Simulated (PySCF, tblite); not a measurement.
# C5H13GaSSi: geometry, infrared bands and NMR shifts

What infrared bands and NMR shifts should C5H13GaSSi (`C=C[C@@H]([CH2][GaH2])[SiH2]SC`) show?

The runs use tblite 0.8.0 and PySCF 2.14.0, with density-fitted response routines of our own; the level of theory stands in each step. All values are computed, except where a source is named. Atoms are numbered from 0 throughout.

### Step 1. Starting geometry

21 atoms, charge 0, multiplicity 1; geometry from: force field or distance geometry start.

Bonds of the start (Å): C0–C1 1.35, C1–C2 1.48, C2–C3 1.53, C3–Ga4 2.10, C2–Si5 1.85, Si5–S6 2.16, S6–C7 1.84, C0–H8 1.08, C0–H9 1.06, C1–H10 1.06, C2–H11 1.12, C3–H12 1.10, C3–H13 1.11, Ga4–H14 1.65, Ga4–H15 1.53, Si5–H16 1.45, Si5–H17 1.49, C7–H18 1.10, C7–H19 1.11, C7–H20 1.11.

### Step 2. Geometry optimisation with GFN2-xTB

What the job is given:

```
{"job": {"kind": "relax", "xc": "GFN2-xTB", "basis": "xTB"}, "charge": 0, "multiplicity": 1}
C      1.078500    -0.853000     1.840000
C     -0.056800    -0.389900     1.279400
C     -0.699800    -1.053200     0.125600
C     -2.135300    -0.545100    -0.052200
Ga    -1.818700     1.515700    -0.325500
Si     0.206800    -0.854000    -1.474200
S      1.048800     1.125800    -1.612800
C      2.410700     1.228500    -0.383300
H      1.561700    -0.387500     2.688700
H      1.515200    -1.730500     1.428800
H     -0.509900     0.478400     1.694900
H     -0.762800    -2.144400     0.382200
H     -2.590800    -1.082200    -0.893300
H     -2.725200    -0.608100     0.883500
H     -2.078600     1.767900    -1.935900
H     -2.779100     2.592100     0.185200
H      1.195500    -1.910700    -1.582000
H     -0.823700    -0.927600    -2.544200
H      3.169900     1.980600    -0.659600
H      2.849600     0.216100    -0.266500
H      1.935100     1.598000     0.544000
```

Command:

```console
$ OMP_NUM_THREADS=1 python probes_run.py task.json out
```

This one command runs all jobs of the session in turn.

Standard output:

```text
step      E/eV     max force
  0    -637.39583    2.473
  1    -637.61946    2.236
  2    -637.78143    1.351
  3    -637.90657    0.842
  4    -638.01733    1.078
  5    -638.08759    0.977
  6    -638.16487    0.499
  7    -638.20613    0.445
  8    -638.23331    0.261
  9    -638.24660    0.357
 10    -638.26174    0.364
 11    -638.27872    0.327
 12    -638.29785    0.325
 13    -638.31884    0.387
 14    -638.34827    0.495
 15    -638.38964    0.701
 16    -638.43172    0.635
 17    -638.46493    0.382
 18    -638.48817    0.341
 19    -638.50703    0.393
 20    -638.52616    0.448
 21    -638.54525    0.284
 22    -638.56049    0.300
 23    -638.57173    0.181
 24    -638.57962    0.225
 25    -638.58668    0.206
 26    -638.59381    0.175
 27    -638.60196    0.183
 28    -638.60957    0.182
 29    -638.61783    0.205
 30    -638.62792    0.264
 31    -638.64015    0.292
 32    -638.65114    0.246
 33    -638.65882    0.205
 34    -638.66462    0.197
 35    -638.67022    0.174
 36    -638.67705    0.235
 37    -638.68464    0.215
 38    -638.69179    0.202
 39    -638.69876    0.203
 40    -638.70608    0.205
 41    -638.71348    0.236
 42    -638.72087    0.212
 43    -638.72833    0.184
 44    -638.73645    0.240
 45    -638.74624    0.262
 46    -638.75674    0.256
 47    -638.76554    0.263
 48    -638.77457    0.229
 49    -638.78375    0.216
 50    -638.79974    0.369
 51    -638.81009    0.348
 52    -638.82019    0.314
 53    -638.82680    0.204
 54    -638.83181    0.254
 55    -638.83658    0.264
 56    -638.84058    0.178
 57    -638.84646    0.153
 58    -638.84909    0.146
 59    -638.85566    0.170
 60    -638.86059    0.150
 61    -638.86514    0.120
 62    -638.86825    0.123
 63    -638.87105    0.117
 64    -638.87354    0.114
 65    -638.87591    0.113
 66    -638.87786    0.099
 67    -638.87929    0.083
 68    -638.88033    0.061
 69    -638.88114    0.058
 70    -638.88182    0.065
 71    -638.88242    0.061
 72    -638.88298    0.069
 73    -638.88351    0.065
 74    -638.88408    0.056
 75    -638.88480    0.067
 76    -638.88580    0.075
 77    -638.88709    0.104
 78    -638.88838    0.103
 79    -638.88940    0.071
 80    -638.89026    0.083
 81    -638.89117    0.099
 82    -638.89216    0.083
 83    -638.89300    0.061
 84    -638.89356    0.044
 85    -638.89398    0.052
 86    -638.89437    0.061
 87    -638.89473    0.047
 88    -638.89504    0.046
 89    -638.89532    0.040
 90    -638.89562    0.041
 91    -638.89594    0.055
 92    -638.89625    0.048
 93    -638.89654    0.031
 94    -638.89677    0.032
 95    -638.89696    0.026
 96    -638.89712    0.031
 97    -638.89730    0.033
 98    -638.89754    0.040
 99    -638.89779    0.034
100    -638.89798    0.027
101    -638.89811    0.027
102    -638.89824    0.030
103    -638.89843    0.034
104    -638.89866    0.034
105    -638.89888    0.030
106    -638.89905    0.026
107    -638.89919    0.027
108    -638.89937    0.034
109    -638.89956    0.039
110    -638.89975    0.032
111    -638.89990    0.033
112    -638.90007    0.032
113    -638.90031    0.034
114    -638.90055    0.029
115    -638.90073    0.025
116    -638.90083    0.022
117    -638.90091    0.021
118    -638.90099    0.020
119    -638.90108    0.026
120    -638.90118    0.031
121    -638.90128    0.031
122    -638.90139    0.023
123    -638.90151    0.021
124    -638.90163    0.023
125    -638.90179    0.033
126    -638.90199    0.039
127    -638.90222    0.036
128    -638.90243    0.030
129    -638.90259    0.029
130    -638.90272    0.030
131    -638.90284    0.025
132    -638.90295    0.020
133    -638.90302    0.018
134    -638.90308    0.020
135    -638.90315    0.021
136    -638.90323    0.016
137    -638.90331    0.016
138    -638.90337    0.017
139    -638.90343    0.015
140    -638.90349    0.017
141    -638.90356    0.019
142    -638.90364    0.026
143    -638.90372    0.026
144    -638.90380    0.015
145    -638.90386    0.014
146    -638.90390    0.014
147    -638.90394    0.015
148    -638.90399    0.014
149    -638.90405    0.015
150    -638.90413    0.014
151    -638.90422    0.019
152    -638.90429    0.020
153    -638.90434    0.014
154    -638.90440    0.015
155    -638.90446    0.020
156    -638.90453    0.027
157    -638.90460    0.024
158    -638.90466    0.021
159    -638.90472    0.016
160    -638.90478    0.017
161    -638.90484    0.018
162    -638.90490    0.023
163    -638.90497    0.022
164    -638.90503    0.014
165    -638.90507    0.015
166    -638.90511    0.014
167    -638.90515    0.018
168    -638.90518    0.015
169    -638.90522    0.013
170    -638.90524    0.010
```

Relaxation path: (not every step is listed)

| step | energy from step 0 (eV) | largest force (eV/Å) |
| --- | --- | --- |
| 0 | 0.0000 | 2.4727 |
| 1 | -0.2236 | 2.2361 |
| 2 | -0.3856 | 1.3510 |
| 3 | -0.5107 | 0.8418 |
| 4 | -0.6215 | 1.0779 |
| 5 | -0.6918 | 0.9765 |
| 6 | -0.7690 | 0.4994 |
| 7 | -0.8103 | 0.4448 |
| 8 | -0.8375 | 0.2614 |
| 23 | -1.1759 | 0.1814 |
| 38 | -1.2960 | 0.2023 |
| 53 | -1.4310 | 0.2042 |
| 68 | -1.4845 | 0.0606 |
| 83 | -1.4972 | 0.0606 |
| 98 | -1.5017 | 0.0400 |
| 113 | -1.5045 | 0.0341 |
| 128 | -1.5066 | 0.0297 |
| 143 | -1.5079 | 0.0258 |
| 158 | -1.5088 | 0.0208 |
| 165 | -1.5092 | 0.0149 |
| 166 | -1.5093 | 0.0141 |
| 167 | -1.5093 | 0.0176 |
| 168 | -1.5093 | 0.0149 |
| 169 | -1.5094 | 0.0135 |
| 170 | -1.5094 | 0.0099 |

Close pairs (by a distance rule), those that changed most:

| bond | before (Å) | after (Å) | change (Å) |
| --- | --- | --- | --- |
| Ga4–S6 | 3.167 | 2.489 | -0.678 |
| Ga4–H14 | 1.651 | 1.554 | -0.096 |
| C2–Si5 | 1.850 | 1.910 | +0.060 |
| C3–Ga4 | 2.103 | 2.048 | -0.054 |
| Si5–S6 | 2.156 | 2.202 | +0.046 |
| Ga4–H15 | 1.530 | 1.572 | +0.041 |
| C0–C1 | 1.348 | 1.320 | -0.028 |
| Si5–H17 | 1.487 | 1.460 | -0.028 |

The next job starts from the end point, and lists it.

### Step 3. Vibrational analysis with GFN2-xTB

What the job is given:

```
{"job": {"kind": "ir", "xc": "GFN2-xTB", "basis": "xTB"}, "charge": 0, "multiplicity": 1}
C      0.757462    -1.435443     2.202449
C      0.066566    -0.695549     1.354586
C     -0.688360    -1.218256     0.169837
C     -1.968420    -0.386939    -0.054498
Ga    -1.527919     1.550784    -0.551815
Si     0.423892    -1.071815    -1.375524
S      0.507464     1.065344    -1.899621
C      1.822421     1.688376    -0.802606
H      1.277160    -1.009364     3.043421
H      0.819496    -2.506879     2.094199
H     -0.001602     0.383293     1.489973
H     -0.930114    -2.275282     0.341411
H     -2.548649    -0.840975    -0.873950
H     -2.602899    -0.482322     0.837086
H     -2.443432     2.281688    -1.573469
H     -0.877292     2.539432     0.482256
H      1.831141    -1.392368    -1.154230
H     -0.152001    -1.633198    -2.593644
H      2.249975     2.557500    -1.293348
H      2.578984     0.920558    -0.676758
H      1.397207     1.978359     0.157187
```

Standard output:

```text
mode    cm-1     km/mol
  1      29.7      0.96
  2      50.8      0.33
  3      95.0      0.61
  4     105.1      0.25
  5     141.5      0.42
  6     154.9      3.45
  7     184.3      3.38
  8     223.0     19.58
  9     240.1      8.93
 10     284.3      0.84
 11     317.7      7.73
 12     367.3     65.88
 13     420.4     42.56
 14     434.3     31.55
 15     463.7     33.18
 16     478.3     30.75
 17     525.3      2.98
 18     576.3    203.73
 19     584.5     65.59
 20     611.0     33.93
 21     648.9     45.76
 22     668.0    392.61
 23     715.0     76.55
 24     725.5    146.16
 25     744.8    144.72
 26     764.8    425.34
 27     885.3     11.83
 28     909.1      4.80
 29     948.5      2.72
 30     959.8      3.71
 31    1005.9     16.73
 32    1020.4      1.69
 33    1048.4      8.08
 34    1110.6      1.62
 35    1176.2     33.67
 36    1207.6      8.27
 37    1248.7      0.68
 38    1281.8      1.91
 39    1318.0      1.12
 40    1410.3      3.25
 41    1423.1      5.43
 42    1445.1      7.24
 43    1469.2      0.34
 44    1583.6    283.09
 45    1698.7      4.98
 46    1700.5    458.62
 47    2287.4    147.68
 48    2298.0    263.70
 49    2848.3     56.95
 50    2880.5     47.26
 51    2894.7     44.97
 52    2962.4     40.73
 53    2982.4      0.27
 54    3038.1      2.26
 55    3048.7      0.70
 56    3091.6     23.60
 57    3124.6     29.45
```

Which atoms move in the most intense modes:

| cm⁻¹ | km/mol | atoms |
| --- | --- | --- |
| 576 | 203.7 | H15 37 %, H14 21 %, H16 13 % |
| 668 | 392.6 | C3 17 %, H16 16 %, H17 13 %, H12 12 % |
| 726 | 146.2 | H17 26 %, H16 25 %, C7 23 %, S6 14 % |
| 765 | 425.3 | C2 23 %, H15 17 %, H14 14 %, Si5 13 % |
| 1584 | 283.1 | H15 92 % |
| 1700 | 458.6 | H14 86 % |
| 2287 | 147.7 | H16 87 %, H17 10 % |
| 2298 | 263.7 | H17 86 % |

### Step 4. Shielding tensors: PBE0/pcSseg-1

The job, as its differences from that of step 3:

```diff
@@ -1,2 +1,2 @@
-{"job": {"kind": "ir", "xc": "GFN2-xTB", "basis": "xTB"}, "charge": 0, "multiplicity": 1}
+{"job": {"kind": "nmr", "xc": "PBE0", "basis": "pcSseg-1"}, "charge": 0, "multiplicity": 1}
 C      0.757462    -1.435443     2.202449
```

Method: GIAO PBE0/pcSseg-1 NMR shielding, non-relativistic, gas phase.

Standard output:

```text
coarse grid: 78184 points
cycle   1  E = -2809.7629701554  dE =  1.026e-01  |g| = 1.003e+00  |ddm| = 4.224e+00
cycle   2  E = -2809.7119197781  dE =  5.105e-02  |g| = 1.145e+00  |ddm| = 1.258e+00
cycle   3  E = -2809.8658176988  dE = -1.539e-01  |g| = 9.925e-02  |ddm| = 7.877e-01
cycle   4  E = -2809.8672650337  dE = -1.447e-03  |g| = 4.598e-02  |ddm| = 1.361e-01
cycle   5  E = -2809.8678068224  dE = -5.418e-04  |g| = 1.256e-02  |ddm| = 5.456e-02
cycle   6  E = -2809.8678453792  dE = -3.856e-05  |g| = 3.442e-03  |ddm| = 1.507e-02
cycle   7  E = -2809.8678483439  dE = -2.965e-06  |g| = 8.293e-04  |ddm| = 3.952e-03
final grid: 162840 points
cycle   8  E = -2809.8677138346  dE = -3.506e-08  |g| = 1.124e-03  |ddm| = 3.869e-03
cycle   9  E = -2809.8677134373  dE =  3.973e-07  |g| = 1.713e-03  |ddm| = 2.565e-03
cycle  10  E = -2809.8677141463  dE = -7.091e-07  |g| = 1.804e-04  |ddm| = 1.462e-03
cycle  11  E = -2809.8677141550  dE = -8.653e-09  |g| = 3.511e-05  |ddm| = 2.238e-04
cycle  12  E = -2809.8677141553  dE = -2.929e-10  |g| = 5.726e-06  |ddm| = 4.041e-05
converged SCF energy = -2809.8677141553

GIAO shielding tensors (ppm)
atom      isotropic    diamagn.    paramagn.     s11        s22        s33       span
  0 C       67.484     252.507    -185.023    -44.766     87.209    160.009    204.776
  1 C       35.089     259.019    -223.930    -86.736     47.152    144.850    231.586
  2 C      146.349     251.789    -105.440    140.615    146.295    152.138     11.523
  3 C      167.731     249.573     -81.841    150.763    166.567    185.864     35.101
  4 Ga    1394.499    2637.737   -1243.237   1316.320   1367.647   1499.532    183.212
  5 Si     334.485     879.866    -545.381    248.420    362.112    392.923    144.502
  6 S      722.555    1059.524    -336.970    621.507    665.880    880.277    258.770
  7 C      158.080     251.825     -93.745    130.979    152.896    190.364     59.385
  8 H       26.444      29.930      -3.485     22.821     25.126     31.385      8.565
  9 H       26.312      31.101      -4.789     22.393     25.174     31.368      8.975
 10 H       25.187      33.011      -7.825     20.979     23.202     31.378     10.399
 11 H       28.742      32.318      -3.576     24.232     27.277     34.718     10.486
 12 H       30.641      31.049      -0.408     25.311     28.174     38.439     13.128
 13 H       30.347      30.395      -0.048     25.173     27.992     37.877     12.703
 14 H       26.754      29.057      -2.303     19.799     22.062     38.400     18.601
 15 H       26.755      29.250      -2.495     20.757     23.243     36.264     15.508
 16 H       27.023      30.146      -3.123     22.480     25.688     32.900     10.420
 17 H       26.776      29.869      -3.093     22.426     24.347     33.556     11.130
 18 H       29.010      28.765       0.245     23.179     25.438     38.413     15.233
 19 H       29.605      30.726      -1.121     24.438     27.216     37.162     12.725
 20 H       29.032      30.910      -1.877     23.283     29.286     34.529     11.246
```

Run time: 2.3 min. Hardware: 1 thread of Arm Neoverse N1, shared host; peak memory 1.1 GiB.

The references, computed at this level on geometries of the same kind, shield at (ppm): 1H TMS 31.72, 13C TMS 186.9, 29Si TMS 349.2, 33S CS2 504. Their shielding less the atom's gives the shift. The references are single molecules in the gas phase. Atoms listed in one row are averaged.

| atoms | environment | σ (ppm) | δ (ppm) |
| --- | --- | --- | --- |
| C1 | alkene CH | 35.1 | 151.8 |
| C0 | terminal =CH2 carbon | 67.5 | 119.4 |
| C2 | allylic sp3 CH bonded to Si | 146.3 | 40.6 |
| C7 | methyl carbon bonded to S | 158.1 | 28.8 |
| C3 | sp3 CH2 bonded to Ga | 167.7 | 19.2 |
| H10 | hydrogen on an alkene CH | 25.19 | 6.53 |
| H9 | hydrogen on a terminal =CH2 carbon | 26.31 | 5.41 |
| H8 | hydrogen on a terminal =CH2 carbon | 26.44 | 5.27 |
| H14, H15 |  | 26.75 | 4.96 |
| H17 | hydrogen on a silicon bonded to C, S | 26.78 | 4.94 |
| H16 | hydrogen on a silicon bonded to C, S | 27.02 | 4.69 |
| H11 | hydrogen on an allylic sp3 CH bonded to Si | 28.74 | 2.97 |
| H18, H19, H20 | hydrogen on a methyl carbon bonded to S | 29.22 | 2.50 |
| H13 | hydrogen on an sp3 CH2 bonded to Ga | 30.35 | 1.37 |
| H12 | hydrogen on an sp3 CH2 bonded to Ga | 30.64 | 1.08 |
| Ga4 |  | 1394 | – |
| Si5 | silicon bonded to C, S, 2 H | 334.5 | 14.7 |
| S6 |  | 723 | -219 |

Charges from the same density, by scheme (e):

| atoms | Mulliken | IAO | Hirshfeld | ESP fit |
| --- | --- | --- | --- | --- |
| C0 | -0.12 | -0.33 | -0.11 | -0.50 |
| C1 | -0.23 | -0.13 | -0.04 | -0.11 |
| C2 | -0.50 | -0.36 | -0.11 | 0.14 |
| C3 | -0.51 | -0.54 | -0.19 | -0.63 |
| Ga4 | 0.35 | 0.28 | 0.25 | 0.62 |
| Si5 | 0.65 | 0.70 | 0.34 | 0.24 |
| S6 | -0.32 | 0.01 | 0.04 | -0.18 |
| C7 | -0.35 | -0.49 | -0.10 | -0.29 |

Mayer bond orders: C0–C1 1.99, C1–C2 0.98, C2–C3 1.01, C3–Ga4 0.81, C2–Si5 0.88, Si5–S6 0.80, S6–C7 0.96.

The fields below are evaluated on a grid from the run's orbitals.

Frontier orbitals at PBE0/pcSseg-1, with the share of their density that lies nearest to each atom:

| orbital | energy (eV) | lies on |
| --- | --- | --- |
| HOMO | -7.15 | C3 20 %; C0 14 %; Ga4 9 % |
| LUMO | -0.52 | Si5 17 %; C0, C1 about 11 % each; H16, H17 about 10 % each |

ELF in a plane through or near 6 of the atoms.

Ten even steps from '0' (0.00) to '9' (1.00):
```
0000000000000000000000000000
0000000000000000000000000000
0000000000000000000000000000
0000000000000000000000000000
0000000000000000012210000000
0000154211100000126741000000
0000798647850002357864100000
0000586579991013572356520000
0000011158840178568466410000
0000000000000188318854100000
0000000001221013555421000000
0000000011111311010000000000
0000001122552575541000000000
0000148871551778999300000000
0000399999422447999500000000
0000399999831113797200000000
0000069999820000010000000000
0000003687400000000000000000
0000000000000000000000000000
0000000000000000000000000000
```
The map spans 11.5 Å across and 10.8 Å up, centred on the molecule. Atoms in the plane (x, y in Å): C0 (2.3, 1.3), C1 (1.3, 0.4), Ga4 (-1.3, -1.6), H13 (1.3, -2.3), H14 (-2.3, -2.8), H20 (-1.7, 1.4).

On the surface of density 0.002 e/bohr³ the electrostatic potential runs from -1.06 to 1.43 V.

### Step 5. Results

| quantity | value |
| --- | --- |
| strongest single infrared mode (GFN2-xTB) | 1700 cm⁻¹, 459 km/mol |
| zero-point energy (GFN2-xTB) | 95.6 kcal/mol |
| 13C shifts against TMS (PBE0/pcSseg-1) | 151.8, 119.4, 40.6, 28.8, 19.2 ppm |
| 1H shifts against TMS (PBE0/pcSseg-1, means over atoms taken as alike) | 6.53, 5.41, 5.27, 4.96, 4.94, 4.69, 2.97, 2.50, 1.37, 1.08 ppm |
| 29Si shifts against TMS (PBE0/pcSseg-1) | 14.7 ppm |
| 33S shifts against CS2 (PBE0/pcSseg-1) | -219 ppm |
| shieldings of Ga (PBE0/pcSseg-1) | Ga4 1394.5 ppm |
| surface potential, least and greatest | -1.06 V and 1.43 V |

In words: Relaxing lowered the energy by 1.509 eV in 170 steps; the close pair that moved most is Ga4–S6, from 3.167 to 2.489 Å. All 57 modes are real, so the xTB geometry is a minimum. GFN2-xTB is a fitted tight-binding method: band positions and strengths are rough. Its intensities can rank the bands wrongly. The most deshielded carbon is C1 (alkene CH), at 151.8 ppm: as expected for a trigonal carbon in a double bond. H10 (hydrogen on an alkene CH) lies farthest downfield among hydrogen, at 6.53 ppm; attached to an sp2 carbon and in the plane of the double bond. At PBE0/pcSseg-1: Shielding is most anisotropic at S6 (span 259 ppm, paramagnetic term -337 ppm). At PBE0/pcSseg-1, counted by nearest atom on the grid, the HOMO lies on C3 20 %; C0 14 %, the LUMO on Si5 17 %; C0, C1 about 11 % each. Spin-orbit coupling is left out, which matters for shieldings and couplings at and beside the heavy atoms.
